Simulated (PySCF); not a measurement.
# C₅H₅CoN₅ (+2): ligand-field states, part 2 of 2

PySCF 2.14.0. Atoms count from 0. Earlier steps stand in the parts before.

## (5) Ligand-field states: state-averaged CASSCF (apical angle at 105°)

Job settings and geometry (Å):

```
{"job": {"kind": "lf", "basis": {"metal": "x2c-TZVPall", "ligand": "x2c-SVPall"}, "nevpt": true, "reuse": true}, "charge": 2, "metal": "Co", "open_shell": "d7"}
Co     0.000000     0.000000     0.000000
N      0.000000     0.000000     2.105000
C      0.000000     0.000000     3.255000
H      0.000000     0.000000     4.335000
N      2.033274     0.000000    -0.544814
C      3.144089     0.000000    -0.842456
H      4.187288     0.000000    -1.121981
N     -2.033274     0.000000    -0.544814
C     -3.144089     0.000000    -0.842456
H     -4.187288     0.000000    -1.121981
N      0.000000     2.033274    -0.544814
C      0.000000     3.144089    -0.842456
H      0.000000     4.187288    -1.121981
N     -0.000000    -2.033274    -0.544814
C     -0.000000    -3.144089    -0.842456
H     -0.000000    -4.187288    -1.121981
```

Method: state-averaged CASSCF of the metal d shell, SC-NEVPT2 on the averaged canonical orbitals, state-interaction spin-orbit coupling.

The log of the run:

```text
basis functions 213, electrons 95, active (7e, 5o)
start from the orbitals of the previous structure
stage 1: DIIS on the effective Fock matrix, level shift 0.30
cycle   1  E = -1846.7254682477  dE = -1.847e+03  max|g| = 2.551e+00
cycle   2  E = -1854.6944186746  dE = -7.969e+00  max|g| = 7.576e-01
cycle   3  E = -1855.4518457068  dE = -7.574e-01  max|g| = 2.377e-01
cycle   4  E = -1855.4892543787  dE = -3.741e-02  max|g| = 2.034e-01
cycle   5  E = -1855.5904242570  dE = -1.012e-01  max|g| = 8.933e-02
cycle   6  E = -1855.6151028402  dE = -2.468e-02  max|g| = 5.172e-02
cycle   7  E = -1855.6260347086  dE = -1.093e-02  max|g| = 2.467e-02
cycle   8  E = -1855.6250362326  dE =  9.985e-04  max|g| = 4.072e-02
cycle   9  E = -1855.6271574810  dE = -2.121e-03  max|g| = 2.785e-02
cycle  10  E = -1855.6262781902  dE =  8.793e-04  max|g| = 3.976e-02
cycle  11  E = -1855.6253449156  dE =  9.333e-04  max|g| = 4.168e-02
cycle  12  E = -1855.6251807596  dE =  1.642e-04  max|g| = 4.226e-02
cycle  13  E = -1855.6255142813  dE = -3.335e-04  max|g| = 3.753e-02
cycle  14  E = -1855.6254119074  dE =  1.024e-04  max|g| = 3.486e-02
cycle  15  E = -1855.6246545816  dE =  7.573e-04  max|g| = 3.518e-02
stage 2: quasi-Newton rotations from the point of smallest gradient
cycle  17  E = -1855.6277032240  dE = -1.669e-03  max|g| = 2.615e-02
cycle  18  E = -1855.6281393166  dE = -4.361e-04  max|g| = 7.324e-03
cycle  19  E = -1855.6282086559  dE = -6.934e-05  max|g| = 1.442e-03
cycle  20  E = -1855.6282181712  dE = -9.515e-06  max|g| = 1.105e-03
cycle  21  E = -1855.6282194784  dE = -1.307e-06  max|g| = 6.448e-04
cycle  22  E = -1855.6282200914  dE = -6.130e-07  max|g| = 1.710e-04
cycle  23  E = -1855.6282202325  dE = -1.411e-07  max|g| = 1.009e-04
cycle  24  E = -1855.6282202579  dE = -2.545e-08  max|g| = 2.317e-05
cycle  25  E = -1855.6282202597  dE = -1.766e-09  max|g| = 1.296e-05
cycle  26  E = -1855.6282202599  dE = -2.203e-10  max|g| = 4.779e-06
converged average energy = -1855.6282202599

 mult deg   label        CASSCF/cm-1   NEVPT2/cm-1
   4   2   4E                  0.0           0.0
   4   1   4A2               743.7         955.0
   4   1   4B2              2032.4        2538.9
   4   2   4E               6053.8        7538.5
   2   1   2A1             14504.7       10810.7
   4   1   4B1             10204.2       12873.7
   2   2   2E              17900.0       15373.9
   2   1   2B1             18603.7       16469.9
   2   1   2A2             19744.2       18536.5
   2   2   2E              20172.2       18839.7
   4   2   4E              21118.4       19224.9
   2   1   2B2             20308.6       19242.5
   2   2   2E              23837.8       21261.8
   2   1   2A1             22025.9       21420.6
   2   1   2A2             25038.6       22186.8
   4   1   4A2             24298.9       22969.3
   2   1   2A2             26852.8       25199.9
   2   2   2E              27820.7       26444.3
   2   1   2B2             29083.8       27847.4
   2   1   2B1             28955.4       27862.5
   2   2   2E              29513.3       28877.0
   2   1   2A1             30270.4       30656.3
   2   2   2E              31705.2       30847.0
   2   1   2B2             32269.6       31133.8
   2   1   2B1             31779.1       31187.5
   2   1   2A1             32414.3       31788.5
   2   2   2E              32366.6       31979.4
   2   1   2A2             32717.3       32787.1
   2   1   2B2             44944.0       40154.8
   2   2   2E              45432.0       41258.5
   2   2   2E              46880.8       42898.8
   2   1   2A2             46871.0       43015.3
   2   1   2B1             47166.7       43274.6
   2   1   2B1             68802.8       60952.0
   2   1   2B2             69365.1       61670.7
   2   2   2E              71345.6       63850.6
   2   1   2A1             72395.1       65112.0

spin-orbit levels / cm-1
      0.00  x2  4E 0.87 4A2 0.12
    227.00  x2  4E 0.97
    271.23  x2  4E 0.87 4A2 0.09 4B2 0.04
    581.72  x2  4E 0.97
   1497.77  x2  4A2 0.89 4E 0.10
   1512.61  x2  4A2 0.85 4E 0.13
   2998.43  x2  4B2 0.97
   3121.05  x2  4B2 0.94 4E 0.06
   7758.76  x2  4E 0.99
   7864.51  x2  4E 0.98
   7999.80  x2  4E 0.98
   8221.53  x2  4E 0.99
  11232.30  x2  2A1 0.98
  13338.54  x2  4B1 0.98
  13352.24  x2  4B1 0.98
  15673.15  x2  2E 0.95 2B1 0.03
  15991.41  x2  2E 0.97
  16922.57  x2  2B1 0.95 2E 0.03
  18740.36  x2  2A2 0.70 2E 0.27
  19187.44  x2  2E 0.72 2B2 0.16 4E 0.10
  19403.80  x2  2E 0.70 2A2 0.26
  19424.07  x2  4E 1.00
  19507.74  x2  4E 0.86 2E 0.10
  19559.34  x2  4E 0.93
  19793.71  x2  4E 0.95
  19858.89  x2  2B2 0.80 2E 0.18
  21482.03  x2  2E 0.90 4A2 0.04 4E 0.04
  21607.88  x2  2A1 0.65 2E 0.31
  22292.24  x2  2E 0.56 2A1 0.29 2A2 0.07
  22818.70  x2  2A2 0.87 2A1 0.04 2E 0.04
```

Run time: 22 s. Hardware: 1 thread of Arm Neoverse V2, shared host; peak memory 0.59 GiB.

In short:

```tsv
quantity	value
spin-orbit constant ζ	515 cm⁻¹
```

Powder susceptibility:

```tsv
T (K)	χT (cm³ K/mol)	μ(eff)
2	1.805	3.80
20	2.031	4.03
100	2.915	4.83
300	3.409	5.22
```

## (6) Ligand-field states: state-averaged CASSCF (apical angle at 110°)

Job settings and geometry (Å):

```
{"job": {"kind": "lf", "basis": {"metal": "x2c-TZVPall", "ligand": "x2c-SVPall"}, "nevpt": true, "reuse": true}, "charge": 2, "metal": "Co", "open_shell": "d7"}
Co     0.000000     0.000000     0.000000
N      0.000000     0.000000     2.105000
C      0.000000     0.000000     3.255000
H      0.000000     0.000000     4.335000
N      1.978053     0.000000    -0.719952
C      3.058699     0.000000    -1.113276
H      4.073568     0.000000    -1.482657
N     -1.978053     0.000000    -0.719952
C     -3.058699     0.000000    -1.113276
H     -4.073568     0.000000    -1.482657
N      0.000000     1.978053    -0.719952
C      0.000000     3.058699    -1.113276
H      0.000000     4.073568    -1.482657
N     -0.000000    -1.978053    -0.719952
C     -0.000000    -3.058699    -1.113276
H     -0.000000    -4.073568    -1.482657
```

Method: state-averaged CASSCF of the metal d shell, SC-NEVPT2 on the averaged canonical orbitals, state-interaction spin-orbit coupling.

The log of the run:

```text
basis functions 213, electrons 95, active (7e, 5o)
start from the orbitals of the previous structure
stage 1: DIIS on the effective Fock matrix, level shift 0.30
cycle   1  E = -1851.7839301143  dE = -1.852e+03  max|g| = 2.019e+00
cycle   2  E = -1855.2397889612  dE = -3.456e+00  max|g| = 4.854e-01
cycle   3  E = -1855.5417358374  dE = -3.019e-01  max|g| = 1.778e-01
cycle   4  E = -1855.5464554042  dE = -4.720e-03  max|g| = 1.422e-01
cycle   5  E = -1855.6043008516  dE = -5.785e-02  max|g| = 7.715e-02
cycle   6  E = -1855.6176132732  dE = -1.331e-02  max|g| = 4.232e-02
cycle   7  E = -1855.6212798496  dE = -3.667e-03  max|g| = 2.544e-02
cycle   8  E = -1855.6214963894  dE = -2.165e-04  max|g| = 2.473e-02
cycle   9  E = -1855.6221293229  dE = -6.329e-04  max|g| = 2.693e-02
cycle  10  E = -1855.6220493877  dE =  7.994e-05  max|g| = 2.767e-02
cycle  11  E = -1855.6220742916  dE = -2.490e-05  max|g| = 2.842e-02
cycle  12  E = -1855.6221954100  dE = -1.211e-04  max|g| = 2.291e-02
cycle  13  E = -1855.6222428896  dE = -4.748e-05  max|g| = 2.312e-02
cycle  14  E = -1855.6223002366  dE = -5.735e-05  max|g| = 2.354e-02
cycle  15  E = -1855.6222755395  dE =  2.470e-05  max|g| = 2.286e-02
cycle  16  E = -1855.6221350175  dE =  1.405e-04  max|g| = 2.444e-02
cycle  17  E = -1855.6219310058  dE =  2.040e-04  max|g| = 2.467e-02
cycle  18  E = -1855.6214132181  dE =  5.178e-04  max|g| = 2.821e-02
cycle  19  E = -1855.6193656532  dE =  2.048e-03  max|g| = 4.078e-02
stage 2: quasi-Newton rotations from the point of smallest gradient
cycle  21  E = -1855.6234202983  dE = -1.145e-03  max|g| = 5.396e-03
cycle  22  E = -1855.6234430352  dE = -2.274e-05  max|g| = 6.083e-03
cycle  23  E = -1855.6234587916  dE = -1.576e-05  max|g| = 3.092e-04
cycle  24  E = -1855.6234589020  dE = -1.104e-07  max|g| = 1.712e-04
cycle  25  E = -1855.6234589302  dE = -2.812e-08  max|g| = 8.715e-05
cycle  26  E = -1855.6234589387  dE = -8.562e-09  max|g| = 2.937e-05
cycle  27  E = -1855.6234589409  dE = -2.143e-09  max|g| = 1.392e-05
cycle  28  E = -1855.6234589413  dE = -4.250e-10  max|g| = 3.701e-06
converged average energy = -1855.6234589413

 mult deg   label        CASSCF/cm-1   NEVPT2/cm-1
   4   2   4E                  0.0           0.0
   4   1   4B2              1173.1        1466.3
   4   1   4A2              1249.4        1608.4
   4   2   4E               5631.2        7060.6
   4   1   4B1              8750.0       11107.7
   2   1   2A1             15534.4       12180.6
   2   2   2E              18021.0       15609.4
   2   1   2B1             19211.4       17392.5
   2   2   2E              20065.9       18770.4
   2   1   2B2             19966.4       18821.7
   4   2   4E              20838.4       18831.6
   2   1   2A2             19989.0       18866.9
   2   1   2A1             21221.0       20380.4
   2   2   2E              23807.6       21162.1
   4   1   4A2             23232.0       21669.2
   2   1   2A2             24898.8       22387.9
   2   1   2A2             26754.5       24765.6
   2   2   2E              27462.5       26172.9
   2   1   2B1             28163.8       26991.9
   2   2   2E              28959.4       27980.6
   2   1   2B2             29059.3       28005.3
   2   1   2B1             30672.1       29668.6
   2   1   2A1             29434.5       29730.3
   2   2   2E              30594.6       29759.8
   2   1   2B2             31315.9       30006.9
   2   1   2A1             31886.9       31010.2
   2   1   2A2             31385.7       31128.2
   2   2   2E              31812.2       31168.2
   2   1   2B2             44579.7       39708.8
   2   2   2E              45027.1       40664.7
   2   1   2A2             46040.2       41948.2
   2   2   2E              46242.6       42101.4
   2   1   2B1             46477.5       42415.3
   2   1   2B1             68645.5       60672.2
   2   1   2B2             68818.5       60818.1
   2   2   2E              70622.3       62974.3
   2   1   2A1             71358.1       63864.9

spin-orbit levels / cm-1
      0.00  x2  4E 0.92 4A2 0.06
    162.95  x2  4E 0.95 4B2 0.04
    191.05  x2  4E 0.85 4B2 0.11 4A2 0.03
    530.29  x2  4E 0.97
   1876.54  x2  4B2 0.78 4A2 0.19
   1984.74  x2  4A2 0.59 4B2 0.38 4E 0.03
   2094.91  x2  4A2 0.73 4B2 0.16 4E 0.10
   2171.17  x2  4B2 0.49 4A2 0.36 4E 0.14
   7241.49  x2  4E 0.99
   7346.32  x2  4E 0.98
   7469.22  x2  4E 0.97
   7701.66  x2  4E 0.99
  11548.63  x2  4B1 0.98
  11574.73  x2  4B1 0.97
  12532.43  x2  2A1 0.97
  15881.31  x2  2E 0.96
  16171.09  x2  2E 0.96
  17770.53  x2  2B1 0.96
  18865.21  x2  2E 0.57 2A2 0.41
  18930.36  x2  4E 0.36 2E 0.35 2B2 0.25
  18984.57  x2  4E 0.99
  19118.62  x2  4E 0.60 2E 0.19 2B2 0.19
  19149.06  x2  4E 0.95
  19314.53  x2  4E 0.68 2A2 0.15 2E 0.14
  19477.11  x2  2A2 0.40 4E 0.29 2E 0.28
  19520.30  x2  2B2 0.52 2E 0.45
  20706.66  x2  2A1 0.90 2E 0.05
  21200.10  x2  2E 0.76 4A2 0.20
  21807.79  x2  4A2 0.48 2E 0.45 2A1 0.03
  22196.38  x2  4A2 0.79 2E 0.18
```

Wall time 23 s (1 thread of Arm Neoverse V2, shared host); peak memory 0.59 GiB.

Key values:

```tsv
quantity	value
spin-orbit constant ζ	515 cm⁻¹
```

Powder susceptibility:

```tsv
T (K)	χT (cm³ K/mol)	μ(eff)
2	1.802	3.80
20	2.095	4.09
100	3.089	4.97
300	3.451	5.25
```

## (7) Ligand field across the series

From the NEVPT2 states (cm⁻¹; the spread is that of the fitted one-electron ligand-field levels):

```tsv
step	setting	ground state	next state	orbital spread	Racah B	ζ	μ(eff), 300 K
2	as given	4E	4A2 at 387	9922	1036	515	5.35
3	apical angle at 90	4A2	4E at 249	11116	1042	516	5.42
4	apical angle at 95	4A2	4E at 28	10735	1040	516	5.44
5	apical angle at 105	4E	4A2 at 955	9138	1030	515	5.22
6	apical angle at 110	4E	4B2 at 1466	8490	1023	515	5.25
```

## (8) Summary of results

What follows sums up all 2 parts.

```
                                                                 quantity       value
                    spin-orbit constant ζ (step 2, state-averaged CASSCF)    515 cm⁻¹
        ground multiplicity, μ(eff) at 300 K (step 2, 5 donors at 2.10 Å)  4, 5.35 μB
        ground multiplicity, μ(eff) at 300 K (step 3, 5 donors at 2.10 Å)  4, 5.42 μB
ground multiplicity, μ(eff) at 300 K (step 4, 5 donors at 2.10 to 2.11 Å)  4, 5.44 μB
ground multiplicity, μ(eff) at 300 K (step 5, 5 donors at 2.10 to 2.11 Å)  4, 5.22 μB
        ground multiplicity, μ(eff) at 300 K (step 6, 5 donors at 2.10 Å)  4, 5.25 μB
```

**Reading.** In step 2, χT goes from 1.91 at 2 K to 3.58 cm³ K/mol at 300 K, as higher levels fill or mix in. The spread of the ligand-field levels runs from 8490 cm⁻¹ (apical angle at 110) to 11116 cm⁻¹ (apical angle at 90); μ(eff) at 300 K: 5.22 to 5.44 μB.
